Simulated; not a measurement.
# Ti4H3: one candidate of a structure search

Where does this trial cell of Ti4H3 go when cell and atoms are let free?

Program: an electronic-structure code. Level of theory: DFT PBE, scalar-relativistic, plane waves, PAW. These are calculated values, not measurements.

**1. The starting structure**

Symmetry: I-43m, No. 217, cubic system. The conventional cell has a = 5.693 Å, b = 5.693 Å, c = 5.693 Å, α = 90.00°, β = 90.00°, γ = 90.00°. Ti (site symmetry 3m) is surrounded by 3 H at 2.33 Å. H (site symmetry -42m) has 4 Ti at 2.33 Å as nearest neighbours.

As a file:

```cif
data_structure
_symmetry_space_group_name_H-M 'P 1'
_symmetry_Int_Tables_number 1
_cell_length_a 4.9306
_cell_length_b 4.9306
_cell_length_c 4.9306
_cell_angle_alpha 109.471
_cell_angle_beta 109.471
_cell_angle_gamma 109.471
_cell_volume 92.27
loop_
_atom_site_label
_atom_site_type_symbol
_atom_site_fract_x
_atom_site_fract_y
_atom_site_fract_z
_atom_site_occupancy
Ti1 Ti 0.35732 0.35732 0.35732 1
Ti2 Ti 0.00000 0.00000 0.64268 1
Ti3 Ti 0.00000 0.64268 0.00000 1
Ti4 Ti 0.64268 0.00000 0.00000 1
H1 H 0.00000 0.50000 0.50000 1
H2 H 0.50000 0.00000 0.50000 1
H3 H 0.50000 0.50000 0.00000 1
```

Recipe of the guess: random cell by space group and Wyckoff sites (I-43m, No. 217). Lengths come from tabulated atomic sizes and are only a guess.

**2. The guess as it stands, on a coarse mesh**

input.yaml reads:

```yaml
crystal:
  lattice:
    - [-2.84666589, 2.84666589, 2.84666589]
    - [2.84666589, -2.84666589, 2.84666589]
    - [2.84666589, 2.84666589, -2.84666589]
  atoms:
    - { symbol: Ti, position: [0.35731731, 0.35731731, 0.35731731] }
    - { symbol: Ti, position: [0.0, 0.0, 0.64268269] }
    - { symbol: Ti, position: [0.0, 0.64268269, 0.0] }
    - { symbol: Ti, position: [0.64268269, 0.0, 0.0] }
    - { symbol: H, position: [0.0, 0.5, 0.5] }
    - { symbol: H, position: [0.5, 0.0, 0.5] }
    - { symbol: H, position: [0.5, 0.5, 0.0] }
basis:
  ecutwfc: 420
kpoints:
  mp_grid: { grid: [4, 4, 4] }
hamiltonian:
  xc: pbe
scf:
  occupations: { method: gaussian, width: 0.1 }
  lower_state_search: "off"
output:
  forces: true
  stress: true
  eigenvalues: true
```

Command:

```bash
dft run input.yaml --threads 1 --pin off --max-ram 2560MiB --backend cpu --events-out ev --progress --plain --runs-dir out
```

What it wrote, cut to the lines that bear on the results:

```text
[...]
SCF converged after 7 iterations
Free energy (F): -10044.695320 eV
[...]
E sigma→0 (E₀):  -10044.676095 eV
Entropy (-TS):   -0.038451 eV (-5.493 meV/atom)
Fermi energy:    10.168008 eV
[...]
--- Forces (eV/Å), atoms counted from 1 ---
  atom   1  Ti     0.10459795     0.10459795     0.10459795
  atom   2  Ti    -0.10459795    -0.10459795     0.10459795
  atom   3  Ti    -0.10459795     0.10459795    -0.10459795
  atom   4  Ti     0.10459795    -0.10459795    -0.10459795
  atom   5  H     -0.00000000    -0.00000000    -0.00000000
  atom   6  H      0.00000000    -0.00000000    -0.00000000
  atom   7  H      0.00000000    -0.00000000    -0.00000000
[...]
--- Stress (GPa, compression-positive) ---
      -14.749471      -0.000000      -0.000000
       -0.000000     -14.749471       0.000000
       -0.000000       0.000000     -14.749471
  P = ⅓ Tr σ = -14.7495 GPa (-147.495 kbar)
--- Band table (eV; the first three rows and the last of 8) ---
[...]
```

Wall time 1.1 s (1 thread of Intel Xeon 6975P-C (Granite Rapids), shared host); peak memory 0.34 GiB.

Read-out: pressure -14.7 GPa, largest force 0.18 eV/Å, gap on this mesh none (metal). A guess like this is first relaxed loosely on the coarse mesh.

**3. A loose first relaxation**

input.yaml: that of step 2 with these lines changed.

```diff
@@ -26 +26,6 @@
   eigenvalues: true
+relax:
+  adjacent_minimum: "off"
+  f_tol: 0.04
+  max_steps: 70
+  cell: { stress_tol: 0.4 }
```

Command:

```bash
dft run input.yaml --threads 1 --pin off --max-ram 2560MiB --backend cpu --events-out ev --progress --plain --runs-dir out
```

What it wrote:

```text
Warning: RAYON_NUM_THREADS=1 ignored (pool sized by the plan → 1); use --threads N
Engine: dft, x86_64-unknown-linux-gnu
Pseudopotentials: kind: paw
Pseudopotential: Ti, paw, valence charge 12, recommended cutoff 420 eV (normal), Ti.paw
Pseudopotential: H, paw, valence charge 1, recommended cutoff 420 eV (normal), H.paw
Functional definition: PBE
  parameter kappa = 0.804
  parameter beta = 0.06672455060314922
  exchange = pbe_x(kappa = kappa, mu = beta*pi^2/3)
  correlation = pbe_c(beta = beta)
Crystal: 7 atoms, lattice volume = 92.272 Å³
Basis set: ecut = 420 eV, 1865 PW (Γ), exchange–correlation on 72×72×72 points (8 copies of the dense FFT grid, shifted against one another)
Bands: 33, of which v1, the nominal top of the filled ones, is band 26 counted from 1 (25 counted from 0)
Symmetry: 24 space group operations
Space group: I-43m (ITA 217), of the structure as read, at distance tolerance 4.5e-5 Å
k-points: 8 of 64 (time reversal used)
Non-local potential: Ti, projectors of the file, l = 0: 3, l = 1: 2, l = 2: 3, l = 3: 1
Non-local potential: H, projectors of the file, l = 0: 2, l = 1: 1
PAW form: soft (Blöchl's): semilocal exchange-correlation on the pseudo side does not see the compensation charge
PAW one-centre angular grid: Ti, 590 points (default); XC on 64 Gauss nodes
PAW one-centre angular grid: H, 110 points (default); XC on 64 Gauss nodes
Initial density: superposition of atomic densities (neutral atoms: chi_scale 0, normalization atom), corrected by the library's trained network
Initial wavefunctions: pseudopotential atomic-orbital guess
Functional: x = pbe(κ = 0.804, μ = 0.2195149727645171), c = pbe(β = 0.06672455060314922)
SCF iter   1: F=—  HF=-10044.700386 eV  |F-HF|=—  |Δ(HF+E_count)|=         —  Δρ=1.03e-2  dr2=4.92e-2  ethr=1.77e-3  ⟨swp⟩=4.5  Hψ=1035  notcnv=0
preconditioner: auto → Kerker (q_TF=auto, 2.472 Å⁻¹)  [metal: Δε(μ)=0.029 eV  Ē_g=3.218 eV  σ=0.100 eV  W_gap=0.16  n_scr=18 (ndim 8)  ℏωp=16.8 eV  f_vac=0.000  D(μ)=7.75/eV (n_scr^D=86)]
SCF iter   2: F=—  HF=-10044.694258 eV  |F-HF|=—  |Δ(HF+E_count)|=   6.13e-3  Δρ=5.49e-3  dr2=1.40e-2  ethr=9.65e-5  ⟨swp⟩=1.5  Hψ=337  notcnv=0  defer=1
SCF iter   3: F=—  HF=-10044.695235 eV  |F-HF|=—  |Δ(HF+E_count)|=   9.77e-4  Δρ=1.22e-3  dr2=1.03e-3  ethr=2.74e-5  ⟨swp⟩=2.4  Hψ=333  notcnv=0  defer=1
SCF iter   4: F=—  HF=-10044.695368 eV  |F-HF|=—  |Δ(HF+E_count)|=   1.33e-4  Δρ=2.86e-4  dr2=9.35e-5  ethr=2.02e-6  ⟨swp⟩=2.1  Hψ=317  notcnv=0  defer=1
SCF iter   5: F=—  HF=-10044.695320 eV  |F-HF|=—  |Δ(HF+E_count)|=   4.71e-5  Δρ=8.27e-5  dr2=6.05e-6  ethr=1.83e-7  ⟨swp⟩=2.1  Hψ=330  notcnv=0  defer=1
SCF iter   6: F=—  HF=-10044.695320 eV  |F-HF|=—  |Δ(HF+E_count)|=   3.94e-7  Δρ=1.71e-5  dr2=2.48e-7  ethr=1.19e-8  ⟨swp⟩=2.8  Hψ=413  notcnv=0  defer=1
SCF iter   7: F=-10044.695320 eV  HF=-10044.695320 eV  |F-HF|=7.69e-9  |Δ(HF+E_count)|=   3.28e-8  Δρ=4.16e-6  dr2=1.27e-8  ethr=1.96e-10  ⟨swp⟩=7.9  Hψ=916  notcnv=0
SCF 1 converged in 7 iterations: F = -10044.695320 eV  dr2 = 1.27e-8
relax step   1: F+E_penalty+E_count = -10044.69532007 eV  Δ(F+E_penalty+E_count) = +0.000e0 eV  max|allowed force component| = 1.046e-1 eV/Å  Δτ_max = 0.0000 Å  P = -14.749 GPa  Ω = 92.272 Å³  (7 SCF iters, dr2 threshold 1.00e-7 eV, accepted)
Crystal: 7 atoms, lattice volume = 79.516 Å³
Basis set: ecut = 420 eV, 1505 PW (Γ), exchange–correlation on 72×72×72 points (8 copies of the dense FFT grid, shifted against one another)
Initial density: handed on by an earlier stage of this run
Initial wavefunctions: those handed on with the density
iter 1 solved again at ethr=9.49e-5 eV; its pass at ethr=3.10e-3 eV (dr2=4.84e-2 eV) is discarded
SCF iter   1: F=—  HF=-10045.570865 eV  |F-HF|=—  |Δ(HF+E_count)|=         —  Δρ=8.34e-3  dr2=4.96e-2  ethr=9.49e-5  ⟨swp⟩=1.0  Hψ=1399  notcnv=0
preconditioner: auto → Kerker (q_TF=auto, 2.534 Å⁻¹)  [metal: Δε(μ)=0.029 eV  Ē_g=3.701 eV  σ=0.100 eV  W_gap=0.16  n_scr=18 (ndim 8)  ℏωp=18.2 eV  f_vac=0.000  D(μ)=8.69/eV (n_scr^D=134)]
SCF iter   2: F=—  HF=-10045.559828 eV  |F-HF|=—  |Δ(HF+E_count)|=   1.10e-2  Δρ=3.71e-3  dr2=1.01e-2  ethr=9.49e-5  ⟨swp⟩=2.0  Hψ=380  notcnv=0
SCF iter   3: F=—  HF=-10045.558901 eV  |F-HF|=—  |Δ(HF+E_count)|=   9.27e-4  Δρ=1.07e-3  dr2=9.35e-4  ethr=1.98e-5  ⟨swp⟩=2.1  Hψ=336  notcnv=0
SCF iter   4: F=—  HF=-10045.558839 eV  |F-HF|=—  |Δ(HF+E_count)|=   6.20e-5  Δρ=2.10e-4  dr2=4.55e-5  ethr=1.83e-6  ⟨swp⟩=2.0  Hψ=302  notcnv=0
SCF iter   5: F=—  HF=-10045.558821 eV  |F-HF|=—  |Δ(HF+E_count)|=   1.82e-5  Δρ=4.99e-5  dr2=1.56e-6  ethr=8.92e-8  ⟨swp⟩=2.0  Hψ=340  notcnv=0
SCF iter   6: F=-10045.558820 eV  HF=-10045.558820 eV  |F-HF|=1.61e-8  |Δ(HF+E_count)|=   1.79e-7  Δρ=1.06e-5  dr2=4.85e-8  ethr=1.37e-9  ⟨swp⟩=6.0  Hψ=1015  notcnv=0
SCF 2 converged in 6 iterations: F = -10045.558820 eV  dr2 = 4.85e-8
relax step   2: F+E_penalty+E_count = -10045.55882032 eV  Δ(F+E_penalty+E_count) = -8.635e-1 eV  max|allowed force component| = 1.882e-1 eV/Å  Δτ_max = 0.0392 Å  P = -4.485 GPa  Ω = 79.516 Å³  energy of the carried Pulay correction = +5.363e-3 eV  (6 SCF iters, dr2 threshold 7.00e-7 eV, accepted)
Crystal: 7 atoms, lattice volume = 74.024 Å³
Basis set: ecut = 420 eV, 1481 PW (Γ), exchange–correlation on 72×72×72 points (8 copies of the dense FFT grid, shifted against one another)
iter 1 solved again at ethr=5.15e-5 eV; its pass at ethr=3.10e-3 eV (dr2=2.63e-2 eV) is discarded
SCF iter   1: F=—  HF=-10045.652995 eV  |F-HF|=—  |Δ(HF+E_count)|=         —  Δρ=7.24e-3  dr2=2.63e-2  ethr=5.15e-5  ⟨swp⟩=1.1  Hψ=1445  notcnv=0
preconditioner: auto → Kerker (q_TF=auto, 2.564 Å⁻¹)  [metal: Δε(μ)=0.069 eV  Ē_g=3.902 eV  σ=0.100 eV  W_gap=0.35  n_scr=18 (ndim 8)  ℏωp=18.8 eV  f_vac=0.000  D(μ)=6.13/eV (n_scr^D=78)]
SCF iter   2: F=—  HF=-10045.648406 eV  |F-HF|=—  |Δ(HF+E_count)|=   4.59e-3  Δρ=3.64e-3  dr2=6.96e-3  ethr=5.15e-5  ⟨swp⟩=2.5  Hψ=360  notcnv=0
SCF iter   3: F=—  HF=-10045.647735 eV  |F-HF|=—  |Δ(HF+E_count)|=   6.71e-4  Δρ=6.96e-4  dr2=3.54e-4  ethr=1.36e-5  ⟨swp⟩=2.1  Hψ=329  notcnv=0
SCF iter   4: F=—  HF=-10045.647705 eV  |F-HF|=—  |Δ(HF+E_count)|=   3.06e-5  Δρ=1.25e-4  dr2=9.45e-6  ethr=6.94e-7  ⟨swp⟩=2.0  Hψ=330  notcnv=0
SCF iter   5: F=—  HF=-10045.647706 eV  |F-HF|=—  |Δ(HF+E_count)|=   8.73e-7  Δρ=3.59e-5  dr2=7.81e-7  ethr=1.85e-8  ⟨swp⟩=2.5  Hψ=404  notcnv=0
SCF iter   6: F=-10045.647705 eV  HF=-10045.647705 eV  |F-HF|=1.95e-8  |Δ(HF+E_count)|=   1.06e-7  Δρ=9.21e-6  dr2=6.33e-8  ethr=1.37e-9  ⟨swp⟩=5.9  Hψ=998  notcnv=0
SCF 3 converged in 6 iterations: F = -10045.647705 eV  dr2 = 6.33e-8
relax step   3: F+E_penalty+E_count = -10045.64770547 eV  Δ(F+E_penalty+E_count) = -8.889e-2 eV  max|allowed force component| = 7.705e-2 eV/Å  Δτ_max = 0.0506 Å  P = +2.497 GPa  Ω = 74.024 Å³  energy of the carried Pulay correction = +7.926e-3 eV  (6 SCF iters, dr2 threshold 7.00e-7 eV, accepted)
Crystal: 7 atoms, lattice volume = 75.538 Å³
iter 1 solved again at ethr=1.76e-5 eV; its pass at ethr=3.10e-3 eV (dr2=8.99e-3 eV) is discarded
SCF iter   1: F=—  HF=-10045.662740 eV  |F-HF|=—  |Δ(HF+E_count)|=         —  Δρ=3.02e-3  dr2=8.65e-3  ethr=1.76e-5  ⟨swp⟩=1.0  Hψ=1333  notcnv=0
preconditioner: auto → Kerker (q_TF=auto, 2.555 Å⁻¹)  [metal: Δε(μ)=0.078 eV  Ē_g=3.812 eV  σ=0.100 eV  W_gap=0.39  n_scr=18 (ndim 8)  ℏωp=18.6 eV  f_vac=0.000  D(μ)=5.53/eV (n_scr^D=54)]
SCF iter   2: F=—  HF=-10045.661236 eV  |F-HF|=—  |Δ(HF+E_count)|=   1.50e-3  Δρ=1.74e-3  dr2=3.33e-3  ethr=1.70e-5  ⟨swp⟩=1.1  Hψ=265  notcnv=0
SCF iter   3: F=—  HF=-10045.660377 eV  |F-HF|=—  |Δ(HF+E_count)|=   8.58e-4  Δρ=2.43e-4  dr2=7.28e-5  ethr=6.54e-6  ⟨swp⟩=2.0  Hψ=310  notcnv=0
SCF iter   4: F=—  HF=-10045.660379 eV  |F-HF|=—  |Δ(HF+E_count)|=   1.43e-6  Δρ=7.90e-5  dr2=4.00e-6  ethr=1.43e-7  ⟨swp⟩=2.0  Hψ=319  notcnv=0
iter 5 did not close the SCF: its close was put off for the readings that it lacked (scf_convergence_deferred on its scf_iter line)
SCF iter   5: F=-10045.660379 eV  HF=-10045.660379 eV  |F-HF|=7.19e-8  |Δ(HF+E_count)|=   1.84e-8  Δρ=1.86e-5  dr2=2.00e-7  ethr=7.84e-9  ⟨swp⟩=2.0  Hψ=338  notcnv=0
SCF iter   6: F=-10045.660379 eV  HF=-10045.660379 eV  |F-HF|=1.24e-8  |Δ(HF+E_count)|=   2.52e-8  Δρ=5.18e-6  dr2=1.78e-8  ethr=3.92e-10  ⟨swp⟩=2.2  Hψ=845  notcnv=0
SCF 4 converged in 6 iterations: F = -10045.660379 eV  dr2 = 1.78e-8
relax step   4: F+E_penalty+E_count = -10045.66037873 eV  Δ(F+E_penalty+E_count) = -1.267e-2 eV  max|allowed force component| = 2.559e-2 eV/Å  Δτ_max = 0.0176 Å  P = -0.228 GPa  Ω = 75.538 Å³  energy of the carried Pulay correction = +7.203e-3 eV  (6 SCF iters, dr2 threshold 7.00e-7 eV, accepted)
Basis set: ecut = 420 eV, 1481 PW (Γ), exchange–correlation on 64×64×64 points (8 copies of the dense FFT grid, shifted against one another)
Initial wavefunctions: pseudopotential atomic-orbital guess (no wavefunctions were taken with the density)
iter 1 solved again at ethr=6.10e-8 eV; its pass at ethr=3.10e-3 eV (dr2=3.11e-5 eV) is discarded
SCF iter   1: F=—  HF=-10045.653818 eV  |F-HF|=—  |Δ(HF+E_count)|=         —  Δρ=3.61e-4  dr2=1.07e-5  ethr=6.10e-8  ⟨swp⟩=3.0  Hψ=1644  notcnv=0
preconditioner: auto → Kerker (q_TF=auto, 2.555 Å⁻¹)  [metal: Δε(μ)=0.082 eV  Ē_g=3.817 eV  σ=0.100 eV  W_gap=0.41  n_scr=18 (ndim 8)  ℏωp=18.6 eV  f_vac=0.000  D(μ)=5.56/eV (n_scr^D=54)]
SCF iter   2: F=—  HF=-10045.653866 eV  |F-HF|=—  |Δ(HF+E_count)|=   4.82e-5  Δρ=1.92e-4  dr2=3.18e-6  ethr=2.11e-8  ⟨swp⟩=3.0  Hψ=483  notcnv=0
SCF iter   3: F=—  HF=-10045.653885 eV  |F-HF|=—  |Δ(HF+E_count)|=   1.96e-5  Δρ=2.24e-5  dr2=4.53e-8  ethr=6.23e-9  ⟨swp⟩=2.0  Hψ=339  notcnv=0
iter 4 did not close the SCF: its close was put off for the readings that it lacked (scf_convergence_deferred on its scf_iter line)
SCF iter   4: F=-10045.653886 eV  HF=-10045.653886 eV  |F-HF|=4.82e-9  |Δ(HF+E_count)|=   1.93e-7  Δρ=2.90e-6  dr2=2.52e-9  ethr=8.88e-11  ⟨swp⟩=2.0  Hψ=435  notcnv=0
iter 5 did not close the SCF: its close was put off for the readings that it lacked (scf_convergence_deferred on its scf_iter line)
SCF iter   5: F=-10045.653886 eV  HF=-10045.653886 eV  |F-HF|=9.09e-12  |Δ(HF+E_count)|=   5.29e-9  Δρ=4.89e-7  dr2=1.38e-10  ethr=4.94e-12  ⟨swp⟩=3.0  Hψ=467  notcnv=0
SCF iter   6: F=-10045.653886 eV  HF=-10045.653886 eV  |F-HF|=0.00e0  |Δ(HF+E_count)|=  3.64e-11  Δρ=8.69e-8  dr2=3.00e-12  ethr=1.00e-12  ⟨swp⟩=2.0  Hψ=634  notcnv=0
SCF 5 converged in 6 iterations: F = -10045.653886 eV  dr2 = 3.00e-12
relax step   5: F+E_penalty+E_count = -10045.65388562 eV  Δ(F+E_penalty+E_count) = +6.493e-3 eV  max|allowed force component| = 2.544e-2 eV/Å  Δτ_max = 0.0000 Å  P = -0.239 GPa  Ω = 75.538 Å³  stress off target by 2.39e-1 GPa  SCF on the basis re-selected at this cell (its energy is not comparable with the rows above)  (6 SCF iters)
basis re-selected at this cell: Δ(F+E_penalty+E_count) = +6.493e-3 eV, ΔP = -0.011 GPa vs the last step (what re-selecting the basis moved, of the pressure what is left beyond the Pulay correction that the steps carried, after the strain that the cell walked since its last selection, with what the two solves' SCF thresholds leave and, on support functions, any second-order correction that the steps lacked; it is no measure of the basis error at this ecutwfc). The dense FFT grid was sized anew with the basis: this SCF ran on 32×32×32 points, the steps before it on 36×36×36, so part of this shift can come from that change (see relax.cell in the input reference). This SCF's stress stands 2.39e-1 GPa from its target on what of the cell is left free (relax.cell.stress_tol is 4.00e-1 GPa) and its largest allowed force component is 2.54e-2 eV/Å (relax.f_tol is 4.00e-2 eV/Å): within both
SCF converged after 6 iterations
Free energy (F): -10045.653886 eV
Harris-Foulkes:  -10045.653886 eV  (|F-HF|=0.00e0)
Internal energy: -10045.626062 eV  (E = F + TS)
E sigma→0 (E₀):  -10045.639974 eV
Entropy (-TS):   -0.027823 eV (-3.975 meV/atom)
Fermi energy:    12.936810 eV
--- Per-component energies (eV) ---
  E_band       = -632.649353
  E_kinetic    = 1133.932800
  E_local      = -3392.900427  (includes V_loc(G=0)·N_el)
  E_nonlocal   = 39.402025
  E_hartree    = 1399.922097
  E_xc         = -417.961315
  E_vxc        = -524.357350  (∫ρ·V_xc dr)
  E_paw        = -4193.870927  (= ΣΔE_a)
  E_vpaw       = -688.568205  (= ΣTr[D̂ρ^β])
  E_aug_tail   = -0.002478  (compensation charges beyond the density's cutoff)
  E_ewald      = -4614.147837
  E_smearing   = -0.027823  (= −TS)
  E_closure    = 0.000000  (closes the sum)
  Σ components = -10045.653886   (vs F -10045.653886, Δ=0.00e0)
--- Forces (eV/Å), atoms counted from 1 ---
  atom   1  Ti    -0.02544217    -0.02544217    -0.02544217
  atom   2  Ti     0.02544217     0.02544217    -0.02544217
  atom   3  Ti     0.02544217    -0.02544217     0.02544217
  atom   4  Ti    -0.02544217     0.02544217     0.02544217
  atom   5  H     -0.00000000    -0.00000000    -0.00000000
  atom   6  H      0.00000000    -0.00000000     0.00000000
  atom   7  H      0.00000000    -0.00000000     0.00000000
  max |Σ_I F_I| component: 1.81e-17 eV/Å
--- Stress (GPa, compression-positive) ---
       -0.238998       0.000000      -0.000000
        0.000000      -0.238998      -0.000000
       -0.000000      -0.000000      -0.238998
  P = ⅓ Tr σ = -0.2390 GPa (-2.390 kbar)
--- Band table (eV; the first three rows and the last of 8) ---
  k-point 0: bands = ["-43.7740", "-43.6008", "-43.6008", "-43.6008", "-20.2206", "-20.2206", "-20.2206", "-20.1101", "-20.1101", "-20.1101", "-19.8929", "-19.7917", "-19.7917", "-19.6353", "-19.6353", "-19.6353", "4.1350", "7.5206", "7.5206", "10.4886", "12.1505", "12.1505", "12.1505", "13.1685", "13.1685", "13.5348", "13.5348", "13.5348", "14.2137", "14.2137", "14.2137", "14.9545", "14.9545"]
  k-point 1: bands = ["-43.7462", "-43.6201", "-43.6093", "-43.6013", "-20.2528", "-20.2477", "-20.1987", "-20.0929", "-20.0521", "-20.0078", "-19.8650", "-19.8636", "-19.7840", "-19.7242", "-19.6493", "-19.6488", "4.7783", "7.4041", "7.6447", "10.4142", "11.7922", "12.0430", "12.2454", "12.5767", "12.6595", "12.9493", "13.4503", "13.7065", "13.9595", "14.5110", "14.6000", "14.6828", "15.1218"]
  k-point 2: bands = ["-43.6960", "-43.6626", "-43.6170", "-43.6018", "-20.2819", "-20.2535", "-20.0686", "-20.0679", "-20.0245", "-19.9949", "-19.9180", "-19.8980", "-19.8067", "-19.6998", "-19.6986", "-19.6868", "6.0273", "6.6062", "7.7667", "10.4500", "11.3698", "11.8616", "12.2804", "12.3422", "12.5752", "12.6175", "13.4925", "13.7356", "13.8014", "13.9147", "14.7254", "14.7577", "14.8942"]
  k-point 7: bands = ["-43.6612", "-43.6612", "-43.6612", "-43.5933", "-20.3175", "-20.3044", "-20.3044", "-20.0755", "-20.0755", "-20.0755", "-19.7158", "-19.7158", "-19.7158", "-19.6995", "-19.6995", "-19.6995", "7.1357", "7.1357", "9.0764", "10.2421", "10.2421", "10.2421", "12.0827", "12.0827", "12.0827", "12.7985", "13.5671", "13.5671", "13.5671", "14.3813", "14.3813", "14.3813", "14.4228"]
--- Relaxed structure (4 steps of the walk, 4 accepted, 1 SCFs on fresh bases) ---
  F+E_penalty+E_count = -10045.65388562 eV   max|allowed force component| = 2.544e-2 eV/Å   (the final SCF, on the basis selected at the relaxed cell)
  cell:  # Å, volume = 75.5380 Å³
    - [-2.662983357413691, 2.662983357413691, 2.662983357413691]
    - [2.662983357413691, -2.662983357413691, 2.662983357413691]
    - [2.662983357413691, 2.662983357413691, -2.662983357413691]
  atoms:
    - { symbol: Ti, position: [0.3791105679549116, 0.3791105679549116, 0.3791105679549116] }
    - { symbol: Ti, position: [0.0, 0.0, 0.6208894320450885] }
    - { symbol: Ti, position: [0.0, 0.6208894320450885, 0.0] }
    - { symbol: Ti, position: [0.6208894320450885, 0.0, 0.0] }
    - { symbol: H, position: [4.352770029946454e-20, 0.5, 0.5] }
    - { symbol: H, position: [0.5, 1.7411080119785887e-19, 0.5] }
    - { symbol: H, position: [0.5, 0.5, 2.176385014973239e-19] }
```

Run time: 5.7 s. Hardware: 1 thread of Intel Xeon 6975P-C (Granite Rapids), shared host; peak memory 0.36 GiB.

Step by step:

| step | energy from step 1 (eV/cell) | largest force component (eV/Å) | pressure (GPa) | volume (Å³) |
| --- | --- | --- | --- | --- |
| 1 | 0.0000 | 0.1046 | -14.75 | 92.27 |
| 2 | -0.8635 | 0.1882 | -4.48 | 79.52 |
| 3 | -0.9524 | 0.0770 | 2.50 | 74.02 |
| 4 | -0.9651 | 0.0256 | -0.23 | 75.54 |
| 5 | -0.9586 | 0.0254 | -0.24 | 75.54 |

Step 1 is the start. Step 5 repeats the geometry before it on a plane-wave basis chosen anew for that cell, so its energy need not be comparable with the rows above.

Lengths and angles in the start's conventional setting:

|  | before | after | change |
| --- | --- | --- | --- |
| a (Å) | 5.693 | 5.326 | -6.5 % |
| b (Å) | 5.693 | 5.326 | -6.5 % |
| c (Å) | 5.693 | 5.326 | -6.5 % |
| volume (Å³/atom) | 13.18 | 10.79 | -18.1 % |
| shortest distance (Å) | 2.327 | 2.185 | -6.1 % |
| space group (0.01 Å) | I-43m | I-43m | same |

The run keeps the 24 symmetry operations of the start, so it could not have lowered the symmetry.

(Continued in part 2 of 2.)
